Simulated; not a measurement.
# CHClNSi (SMILES N#C[SiH]Cl): UPBE0/def2-SVPD

What is the energy change on altering one bond length of CHClNSi at UPBE0/def2-SVPD? 

Program for the calculation: unnamed code.

68 further runs of the same task are left out: 68 set aside as unsound or not needed. Runs told in other sessions of the task aren't counted.

**1. Starting point**

CHClNSi has 5 atoms, charge 0, and is taken as a doublet. SMILES: `N#C[SiH]Cl`. The shape is that of a PBE0-D4/def2-TZVP optimisation.

Bond lengths: N1–C2 1.154 Å, C2–Si3 1.834 Å, Si3–Cl4 2.035 Å, Si3–H5 1.481 Å. Angles: N1–C2–Si3 174.6°, C2–Si3–Cl4 109.0°, C2–Si3–H5 108.9°, Cl4–Si3–H5 110.9°.

**2. A single-point energy at UPBE0/def2-SVPD**

Input file job.yaml:

```yaml
crystal:
  periodic: [false, false, false]
  atoms:
    - symbol: "N"
      position_ang: [-1.370200, 0.130500, -1.827500]
    - symbol: C
      position_ang: [-0.756100, 0.007500, -0.858000]
    - symbol: Si
      position_ang: [0.105400, -0.310100, 0.730000]
    - symbol: Cl
      position_ang: [2.040100, -0.810700, 0.347000]
    - symbol: H
      position_ang: [0.030700, 0.909000, 1.567100]
basis:
  gaussian: {orbitals: def2-SVPD}
magnetization: {spin_polarized: true, initial_magnetization: 1}
hamiltonian: {xc: pbe0}
accuracy: high
output: {orbitals: {seedname: orbitals}}
```

Command:

```
$ dft run job.yaml --threads 1 --pin off --max-ram 2610MiB --events-out events.jsonl --progress --plain --runs-dir runs
```

The program printed:

```text
Warning: RAYON_NUM_THREADS=1 ignored (pool sized by the plan → 1); use --threads N
Functional definition: PBE0
  name "PBE0"
  parameter a = 0.25
  parameter kappa = 0.804
  parameter beta = 0.06672455060314922
  exchange = (1 - a)*pbe_x(kappa = kappa, mu = beta*pi^2/3) + a*exact_x
  correlation = pbe_c(beta = beta)
1886 factors; integrals over basis functions are off by at most 3.8e-9 eV
mean field evaluation 1: about -22919.5820 eV, gradient 2.9e1 eV
mean field evaluation 2: about -22885.2391 eV, gradient 7.5e1 eV
mean field evaluation 4: about -22924.0513 eV, gradient 5.9e0 eV
mean field evaluation 8: about -22924.4100 eV, gradient 2.4e-1 eV
mean field evaluation 16: about -22924.4103 eV, gradient 6.7e-4 eV
mean field evaluation 32: about -22924.4103 eV, gradient 4.0e-8 eV
mean field -22924.41031996 eV, -842.4565405352 hartree, gradient 4.0e-8 eV, S^2 0.753650; 0 other end points of the search recorded, 0 dependent functions left out
reference -22924.41032301 eV, -842.4565406471 hartree; 23, 22 occupied and 76, 77 virtual orbitals, 1886 factors
Total energy: -22924.41032301 eV, -842.4565406471 hartree
```

Wall time 14 s (1 thread of Arm Neoverse V2, shared host); peak memory 0.44 GiB.

**3. The distorted shape, same level**

Input file input.yaml:

```yaml
basis:
  gaussian: {orbitals: def2-SVPD}
crystal:
  periodic: [false, false, false]
  atoms:
    - {symbol: "N", position_ang: [-2.059396, 0.384579, -3.097893]}
    - {symbol: C, position_ang: [-1.445296, 0.261579, -2.128393]}
    - {symbol: Si, position_ang: [0.105400, -0.310100, 0.730000]}
    - {symbol: Cl, position_ang: [2.040100, -0.810700, 0.347000]}
    - {symbol: H, position_ang: [0.030700, 0.909000, 1.567100]}
magnetization: {spin_polarized: true, initial_magnetization: 1}
hamiltonian: {xc: pbe0}
accuracy: high
output: {orbitals: {seedname: orbitals}}
```

Command:

```
$ dft run input.yaml --threads 1 --pin off --max-ram 2610MiB --events-out events.jsonl --progress --plain --runs-dir runs
```

The program printed:

```text
Warning: RAYON_NUM_THREADS=1 ignored (pool sized by the plan → 1); use --threads N
Functional definition: PBE0
  name "PBE0"
  parameter a = 0.25
  parameter kappa = 0.804
  parameter beta = 0.06672455060314922
  exchange = (1 - a)*pbe_x(kappa = kappa, mu = beta*pi^2/3) + a*exact_x
  correlation = pbe_c(beta = beta)
1883 factors; integrals over basis functions are off by at most 4.0e-9 eV
mean field evaluation 1: about -22913.6982 eV, gradient 3.2e1 eV
mean field evaluation 2: about -22653.9098 eV, gradient 1.1e2 eV
mean field evaluation 4: about -22918.9896 eV, gradient 1.6e1 eV
mean field evaluation 8: about -22920.6131 eV, gradient 9.7e-1 eV
mean field evaluation 16: about -22920.8011 eV, gradient 3.7e-2 eV
mean field evaluation 32: about -22920.8012 eV, gradient 7.8e-6 eV
mean field -22920.80118033 eV, -842.3239071000 hartree, gradient 5.3e-8 eV, S^2 0.846251; 0 other end points of the search recorded, 0 dependent functions left out
reference -22920.80118365 eV, -842.3239072221 hartree; 23, 22 occupied and 76, 77 virtual orbitals, 1883 factors
Total energy: -22920.80118365 eV, -842.3239072221 hartree
```

It took 17 s on 1 thread of Arm Neoverse V2, shared host; peak memory 0.43 GiB.

**4. What came out**

Level: UPBE0/def2-SVPD.

| quantity | value |
| --- | --- |
| first shape: total energy | -842.45654 Eh |
| first shape: HOMO energy (highest over α and β) | -7.36 eV |
| first shape: LUMO energy (lowest over α and β) | -3.75 eV |
| first shape: ⟨S²⟩ | 0.754 |
| distorted shape: total energy | -842.32391 Eh |
| distorted shape: HOMO energy (highest over α and β) | -8.02 eV |
| distorted shape: LUMO energy (lowest over α and β) | -5.36 eV |
| distorted shape: ⟨S²⟩ | 0.846 |
| energy change with the C2–Si3 bond stretched from 1.834 to 3.302 Å | 3.609 eV |

In words: With the C2–Si3 bond stretched from 1.834 to 3.302 Å the energy rises by 3.61 eV (348 kJ/mol). The first shape isn't relaxed at this level, so the change isn't measured from a minimum.
